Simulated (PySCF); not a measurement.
# CH9NOSi2: core binding energies at several levels of theory, part 3 of 4

PySCF 2.14.0. Atoms count from 0. The steps go on from the part before.

### 7 Core-electron binding energies: HF, X2C

What the job is given:

```
{"job": {"kind": "xps", "xc": "HF"}, "charge": 0, "multiplicity": 1}
C     -1.949719    -0.783227    -0.155289
Si    -0.556618    -0.007132     0.837140
N     -0.474988     1.706095     0.559544
Si     1.573990    -0.662496     0.116351
O      2.516261     0.668543     0.534615
H     -2.924406    -0.383843     0.168647
H     -1.831970    -0.569843    -1.228289
H     -1.975232    -1.874838    -0.011434
H     -0.754512    -0.419298     2.273600
H     -1.214433     2.322367     0.879643
H      0.437677     2.131063     0.698966
H      1.622326    -0.895802    -1.367728
H      2.092773    -1.919239     0.752518
H      3.422054     0.675631     0.211649
```

Level: delta-SCF UKS HF, pcX-2 on the ionised atom, pcseg-1 elsewhere, spin-free X2C.

What it wrote:

```text
ground state, core basis on atom 0 (C), 154 functions
  cycle   1  E = -751.39738614  |g| = 5.44e-01
  cycle   2  E = -751.46347566  |g| = 2.88e-01
  cycle   3  E = -751.48008857  |g| = 6.78e-02
  cycle   4  E = -751.48154581  |g| = 8.54e-03
  cycle   5  E = -751.48158562  |g| = 2.38e-03
  cycle   6  E = -751.48158807  |g| = 9.96e-04
  cycle   7  E = -751.48158850  |g| = 2.08e-04
  E(ground) = -751.48158850 Eh
hole in C 1s of atom 0
  cycle   1  E = -740.27128344  |g| = 1.49e+00
  cycle   2  E = -740.63756847  |g| = 7.55e-01
  cycle   3  E = -740.82496743  |g| = 9.71e-02
  cycle   4  E = -740.82895450  |g| = 2.05e-02
  cycle   5  E = -740.82948054  |g| = 1.36e-02
  cycle   6  E = -740.82979144  |g| = 7.24e-03
  cycle   7  E = -740.82991315  |g| = 2.02e-03
  cycle   8  E = -740.82992180  |g| = 6.78e-04
  cycle   9  E = -740.82992227  |g| = 2.67e-04
  E(ion) = -740.82992227 Eh   <S^2> = 0.7840   hole on atom = 1.000   binding energy = 289.847 eV
ground state, core basis on atom 1 (Si), 165 functions
  cycle   1  E = -751.55485454  |g| = 7.45e-02
  cycle   2  E = -751.55511585  |g| = 7.97e-03
  cycle   3  E = -751.55512957  |g| = 2.42e-03
  cycle   4  E = -751.55513134  |g| = 7.27e-04
  cycle   5  E = -751.55513159  |g| = 2.13e-04
  E(ground) = -751.55513159 Eh
hole in Si 1s of atom 1
  cycle   1  E = -682.62361148  |g| = 4.32e+00
  cycle   2  E = -683.56234602  |g| = 1.02e+00
  cycle   3  E = -683.67698742  |g| = 1.05e-01
  cycle   4  E = -683.68090132  |g| = 2.91e-02
  cycle   5  E = -683.68131849  |g| = 7.55e-03
  cycle   6  E = -683.68136853  |g| = 3.21e-03
  cycle   7  E = -683.68138445  |g| = 1.53e-03
  cycle   8  E = -683.68139054  |g| = 7.27e-04
  cycle   9  E = -683.68139188  |g| = 3.53e-04
  E(ion) = -683.68139188 Eh   <S^2> = 0.7545   hole on atom = 1.000   binding energy = 1846.939 eV
hole in Si 2p of atom 1
  cycle   1  E = -747.33605155  |g| = 1.21e+00
  cycle   2  E = -747.62140665  |g| = 4.24e-01
  cycle   3  E = -747.66205095  |g| = 3.89e-02
  cycle   4  E = -747.66295692  |g| = 1.66e-02
  cycle   5  E = -747.66317714  |g| = 6.98e-03
  cycle   6  E = -747.66324925  |g| = 3.62e-03
  cycle   7  E = -747.66327956  |g| = 1.61e-03
  cycle   8  E = -747.66328716  |g| = 6.00e-04
  cycle   9  E = -747.66328785  |g| = 2.62e-04
  E(ion) = -747.66328785 Eh   <S^2> = 0.7622   hole on atom = 1.002   binding energy = 105.902 eV
  2p3/2 = 105.692 eV   2p1/2 = 106.286 eV
ground state, core basis on atom 2 (N), 154 functions
  cycle   1  E = -751.49576271  |g| = 2.96e-02
  cycle   2  E = -751.49585216  |g| = 4.72e-03
  cycle   3  E = -751.49585775  |g| = 2.43e-03
  cycle   4  E = -751.49585913  |g| = 4.51e-04
  E(ground) = -751.49585913 Eh
hole in N 1s of atom 2
  cycle   1  E = -735.96053579  |g| = 1.84e+00
  cycle   2  E = -736.39003714  |g| = 9.96e-01
  cycle   3  E = -736.65034289  |g| = 1.04e-01
  cycle   4  E = -736.65408096  |g| = 2.06e-02
  cycle   5  E = -736.65458589  |g| = 1.09e-02
  cycle   6  E = -736.65477320  |g| = 4.20e-03
  cycle   7  E = -736.65479969  |g| = 1.47e-03
  cycle   8  E = -736.65480297  |g| = 4.05e-04
  E(ion) = -736.65480297 Eh   <S^2> = 0.7755   hole on atom = 1.000   binding energy = 403.846 eV
ground state, core basis on atom 3 (Si), 165 functions
  cycle   1  E = -751.55579376  |g| = 7.74e-02
  cycle   2  E = -751.55611894  |g| = 1.12e-02
  cycle   3  E = -751.55614045  |g| = 5.47e-03
  cycle   4  E = -751.55614707  |g| = 9.09e-04
  cycle   5  E = -751.55614748  |g| = 2.68e-04
  E(ground) = -751.55614748 Eh
hole in Si 1s of atom 3
  cycle   1  E = -682.60637168  |g| = 4.32e+00
  cycle   2  E = -683.55521504  |g| = 1.01e+00
  cycle   3  E = -683.65411513  |g| = 1.03e-01
  cycle   4  E = -683.65692960  |g| = 4.15e-02
  cycle   5  E = -683.65759229  |g| = 7.84e-03
  cycle   6  E = -683.65764431  |g| = 3.00e-03
  cycle   7  E = -683.65766003  |g| = 1.54e-03
  cycle   8  E = -683.65766607  |g| = 7.50e-04
  cycle   9  E = -683.65766756  |g| = 3.35e-04
  E(ion) = -683.65766756 Eh   <S^2> = 0.7545   hole on atom = 1.000   binding energy = 1847.612 eV
hole in Si 2p of atom 3
  cycle   1  E = -747.32042504  |g| = 1.21e+00
  cycle   2  E = -747.60963484  |g| = 3.99e-01
  cycle   3  E = -747.63943171  |g| = 4.41e-02
  cycle   4  E = -747.64021859  |g| = 2.31e-02
  cycle   5  E = -747.64049067  |g| = 6.97e-03
  cycle   6  E = -747.64055899  |g| = 3.60e-03
  cycle   7  E = -747.64058618  |g| = 1.73e-03
  cycle   8  E = -747.64059370  |g| = 6.92e-04
  cycle   9  E = -747.64059465  |g| = 2.53e-04
  E(ion) = -747.64059465 Eh   <S^2> = 0.7582   hole on atom = 1.002   binding energy = 106.548 eV
  2p3/2 = 106.341 eV   2p1/2 = 106.935 eV
ground state, core basis on atom 4 (O), 154 functions
  cycle   1  E = -751.51511112  |g| = 3.50e-02
  cycle   2  E = -751.51521546  |g| = 7.42e-03
  cycle   3  E = -751.51522374  |g| = 4.27e-03
  cycle   4  E = -751.51522687  |g| = 4.94e-04
  E(ground) = -751.51522687 Eh
hole in O 1s of atom 4
  cycle   1  E = -730.94539992  |g| = 2.20e+00
  cycle   2  E = -731.47888614  |g| = 1.14e+00
  cycle   3  E = -731.74934380  |g| = 9.76e-02
  cycle   4  E = -731.75206864  |g| = 1.96e-02
  cycle   5  E = -731.75244171  |g| = 8.93e-03
  cycle   6  E = -731.75254146  |g| = 2.74e-03
  cycle   7  E = -731.75255013  |g| = 1.13e-03
  cycle   8  E = -731.75255161  |g| = 3.89e-04
  E(ion) = -731.75255161 Eh   <S^2> = 0.7683   hole on atom = 1.000   binding energy = 537.770 eV
```

It took 35 s on 1 thread of Arm Neoverse V1, shared host; peak memory 0.65 GiB.

The holes in one table. −ε is the ground-state orbital energy:

```csv
hole,stands for,environment,ΔSCF (eV; 2p as the shell's mean),−ε (eV),⟨S²⟩
C1s on C0,C0,methyl carbon bonded to Si,289.85,305.0,0.784
Si1s on Si1,Si1,"silicon bonded to C, N, Si, H",1846.94,1875.7,0.755
Si2p on Si1,Si1,"silicon bonded to C, N, Si, H",105.89,114.8,0.762
N1s on N2,N2,"nitrogen bonded to Si, 2 H",403.85,422.7,0.775
Si1s on Si3,Si3,"silicon bonded to O, Si, 2 H",1847.61,1876.2,0.755
Si2p on Si3,Si3,"silicon bonded to O, Si, 2 H",106.54,115.2,0.758
O1s on O4,O4,"oxygen bonded to Si, H",537.77,559.7,0.768
```

With the spin-orbit splitting: Si1 2p3/2 105.69, 2p1/2 106.29 eV; Si3 2p3/2 106.34, 2p1/2 106.93 eV. The table gives each 2p level as the mean over the whole 2p shell (two parts 2p3/2, one part 2p1/2), which differs a little from the single hole in the log.

### 8 Core-electron binding energies: SCAN, X2C

Settings changed since step 7:

```diff
@@ -1,2 +1,2 @@
-{"job": {"kind": "xps", "xc": "HF"}, "charge": 0, "multiplicity": 1}
+{"job": {"kind": "xps", "basis": "pcX-1"}, "charge": 0, "multiplicity": 1}
 C     -1.949719    -0.783227    -0.155289
```

With the program's defaults for keys left out, this is: delta-SCF UKS SCAN, pcX-1 on the ionised atom, pcseg-1 elsewhere, spin-free X2C.

What it wrote:

```text
ground state, core basis on atom 0 (C), 133 functions
  cycle   1  E = -753.44796338  |g| = 8.65e-01
  cycle   2  E = -753.07260647  |g| = 1.57e+00
  cycle   3  E = -753.59610936  |g| = 1.74e-01
  cycle   4  E = -753.60256905  |g| = 6.85e-02
  cycle   5  E = -753.60363679  |g| = 1.41e-02
  cycle   6  E = -753.60369453  |g| = 6.86e-03
  cycle   7  E = -753.60370156  |g| = 1.84e-03
  cycle   8  E = -753.60370197  |g| = 3.87e-04
  E(ground) = -753.67601592 Eh
hole in C 1s of atom 0
  cycle   1  E = -742.38122170  |g| = 1.50e+00
  cycle   2  E = -741.83242660  |g| = 1.70e+00
  cycle   3  E = -742.90244896  |g| = 3.26e-01
  cycle   4  E = -742.93485865  |g| = 1.59e-01
  cycle   5  E = -742.94559479  |g| = 5.26e-02
  cycle   6  E = -742.94682399  |g| = 9.16e-03
  cycle   7  E = -742.94686105  |g| = 5.07e-03
  cycle   8  E = -742.94687115  |g| = 2.20e-03
  cycle   9  E = -742.94687457  |g| = 5.85e-04
  cycle  10  E = -742.94687551  |g| = 2.00e-04
  E(ion) = -743.01795846 Eh   <S^2> = 0.7666   hole on atom = 1.000   binding energy = 290.021 eV
ground state, core basis on atom 1 (Si), 145 functions
  cycle   1  E = -753.70128080  |g| = 1.83e-01
  cycle   2  E = -753.70105082  |g| = 5.38e-02
  cycle   3  E = -753.70094641  |g| = 5.27e-02
  cycle   4  E = -753.70171153  |g| = 6.13e-03
  cycle   5  E = -753.70171561  |g| = 1.41e-03
  cycle   6  E = -753.70171614  |g| = 1.42e-04
  E(ground) = -753.73200355 Eh
hole in Si 1s of atom 1
  cycle   1  E = -684.78474967  |g| = 4.35e+00
  cycle   2  E = -684.92611659  |g| = 2.10e+00
  cycle   3  E = -685.50146869  |g| = 7.53e-01
  cycle   4  E = -685.80270597  |g| = 2.94e-01
  cycle   5  E = -685.83919436  |g| = 1.33e-01
  cycle   6  E = -685.84779513  |g| = 2.67e-02
  cycle   7  E = -685.84808008  |g| = 1.08e-02
  cycle   8  E = -685.84813927  |g| = 4.17e-03
  cycle   9  E = -685.84814634  |g| = 1.47e-03
  cycle  10  E = -685.84814797  |g| = 2.87e-04
  E(ion) = -685.88726698 Eh   <S^2> = 0.7522   hole on atom = 1.000   binding energy = 1846.149 eV
hole in Si 2p of atom 1
  cycle   1  E = -749.44181133  |g| = 1.23e+00
  cycle   2  E = -749.30131393  |g| = 1.10e+00
  cycle   3  E = -749.72833351  |g| = 2.64e-01
  cycle   4  E = -749.76403628  |g| = 1.13e-01
  cycle   5  E = -749.76873669  |g| = 5.09e-02
  cycle   6  E = -749.77009923  |g| = 7.07e-03
  cycle   7  E = -749.77011590  |g| = 4.50e-03
  cycle   8  E = -749.77012586  |g| = 9.43e-04
  cycle   9  E = -749.77012674  |g| = 4.55e-04
  E(ion) = -749.81279189 Eh   <S^2> = 0.7518   hole on atom = 1.002   binding energy = 106.647 eV
  2p3/2 = 106.417 eV   2p1/2 = 107.038 eV
ground state, core basis on atom 2 (N), 133 functions
  cycle   1  E = -753.60395042  |g| = 5.19e-02
  cycle   2  E = -753.60324199  |g| = 7.56e-02
  cycle   3  E = -753.60452831  |g| = 1.02e-02
  cycle   4  E = -753.60455030  |g| = 3.83e-03
  cycle   5  E = -753.60455438  |g| = 4.72e-04
  E(ground) = -753.67490935 Eh
hole in N 1s of atom 2
  cycle   1  E = -738.05145409  |g| = 1.85e+00
  cycle   2  E = -737.50868039  |g| = 1.98e+00
  cycle   3  E = -738.70337058  |g| = 3.62e-01
  cycle   4  E = -738.74437756  |g| = 9.16e-02
  cycle   5  E = -738.74784551  |g| = 4.66e-02
  cycle   6  E = -738.74880102  |g| = 1.42e-02
  cycle   7  E = -738.74888266  |g| = 5.02e-03
  cycle   8  E = -738.74889261  |g| = 1.48e-03
  cycle   9  E = -738.74889604  |g| = 5.14e-04
  cycle  10  E = -738.74889614  |g| = 1.37e-04
  E(ion) = -738.81862999 Eh   <S^2> = 0.7640   hole on atom = 1.000   binding energy = 404.260 eV
ground state, core basis on atom 3 (Si), 145 functions
  cycle   1  E = -753.70123433  |g| = 1.84e-01
  cycle   2  E = -753.70073106  |g| = 6.82e-02
  cycle   3  E = -753.70017797  |g| = 8.11e-02
  cycle   4  E = -753.70162472  |g| = 7.74e-03
  cycle   5  E = -753.70163332  |g| = 2.57e-03
  cycle   6  E = -753.70163453  |g| = 2.20e-04
  E(ground) = -753.73226906 Eh
hole in Si 1s of atom 3
  cycle   1  E = -684.76962127  |g| = 4.35e+00
  cycle   2  E = -683.38990934  |g| = 2.43e+00
  cycle   3  E = -681.21261045  |g| = 2.36e+00
  cycle   4  E = -685.57969086  |g| = 7.22e-01
  cycle   5  E = -685.69698512  |g| = 5.70e-01
  cycle   6  E = -685.82399314  |g| = 8.46e-02
  cycle   7  E = -685.82709659  |g| = 4.67e-02
  cycle   8  E = -685.82808668  |g| = 1.60e-02
  cycle   9  E = -685.82821282  |g| = 3.51e-03
  cycle  10  E = -685.82821870  |g| = 1.17e-03
  cycle  11  E = -685.82821982  |g| = 2.19e-04
  E(ion) = -685.86663237 Eh   <S^2> = 0.7521   hole on atom = 1.000   binding energy = 1846.718 eV
hole in Si 2p of atom 3
  cycle   1  E = -749.42615113  |g| = 1.23e+00
  cycle   2  E = -747.89032253  |g| = 1.57e+00
  cycle   3  E = -749.35126289  |g| = 8.58e-01
  cycle   4  E = -749.71642747  |g| = 1.96e-01
  cycle   5  E = -749.74083515  |g| = 1.30e-01
  cycle   6  E = -749.74762037  |g| = 5.22e-02
  cycle   7  E = -749.74859349  |g| = 1.54e-02
  cycle   8  E = -749.74869495  |g| = 4.60e-03
  cycle   9  E = -749.74870622  |g| = 1.45e-03
  cycle  10  E = -749.74870818  |g| = 3.45e-04
  E(ion) = -749.79017567 Eh   <S^2> = 0.7513   hole on atom = 1.002   binding energy = 107.270 eV
  2p3/2 = 107.013 eV   2p1/2 = 107.636 eV
ground state, core basis on atom 4 (O), 133 functions
  cycle   1  E = -753.60585216  |g| = 3.52e-02
  cycle   2  E = -753.60589768  |g| = 2.44e-02
  cycle   3  E = -753.60610475  |g| = 6.02e-03
  cycle   4  E = -753.60611232  |g| = 2.97e-03
  cycle   5  E = -753.60611431  |g| = 6.18e-04
  cycle   6  E = -753.60611575  |g| = 1.65e-04
  E(ground) = -753.67544837 Eh
hole in O 1s of atom 4
  cycle   1  E = -733.01341433  |g| = 2.21e+00
  cycle   2  E = -730.90024741  |g| = 2.52e+00
  cycle   3  E = -733.42558831  |g| = 8.85e-01
  cycle   4  E = -733.74489817  |g| = 3.94e-01
  cycle   5  E = -733.80479408  |g| = 1.48e-01
  cycle   6  E = -733.81464182  |g| = 4.43e-02
  cycle   7  E = -733.81578006  |g| = 1.07e-02
  cycle   8  E = -733.81583839  |g| = 4.06e-03
  cycle   9  E = -733.81584731  |g| = 8.60e-04
  cycle  10  E = -733.81584793  |g| = 2.55e-04
  E(ion) = -733.88687359 Eh   <S^2> = 0.7613   hole on atom = 1.000   binding energy = 538.475 eV
```

It took 41 s on 1 thread of Arm Neoverse V1, shared host; peak memory 0.55 GiB.

The holes in one table. −ε is the ground-state orbital energy:

```csv
hole,stands for,environment,ΔSCF (eV; 2p as the shell's mean),−ε (eV),⟨S²⟩
C1s on C0,C0,methyl carbon bonded to Si,290.02,273.0,0.767
Si1s on Si1,Si1,"silicon bonded to C, N, Si, H",1846.15,1793.1,0.752
Si2p on Si1,Si1,"silicon bonded to C, N, Si, H",106.62,96.0,0.752
N1s on N2,N2,"nitrogen bonded to Si, 2 H",404.26,385.1,0.764
Si1s on Si3,Si3,"silicon bonded to O, Si, 2 H",1846.72,1793.5,0.752
Si2p on Si3,Si3,"silicon bonded to O, Si, 2 H",107.22,96.4,0.751
O1s on O4,O4,"oxygen bonded to Si, H",538.47,516.3,0.761
```

With the spin-orbit splitting: Si1 2p3/2 106.42, 2p1/2 107.04 eV; Si3 2p3/2 107.01, 2p1/2 107.64 eV. The table gives each 2p level as the mean over the whole 2p shell (two parts 2p3/2, one part 2p1/2), which differs a little from the single hole in the log.

(Part 3 of 4 ends here.)
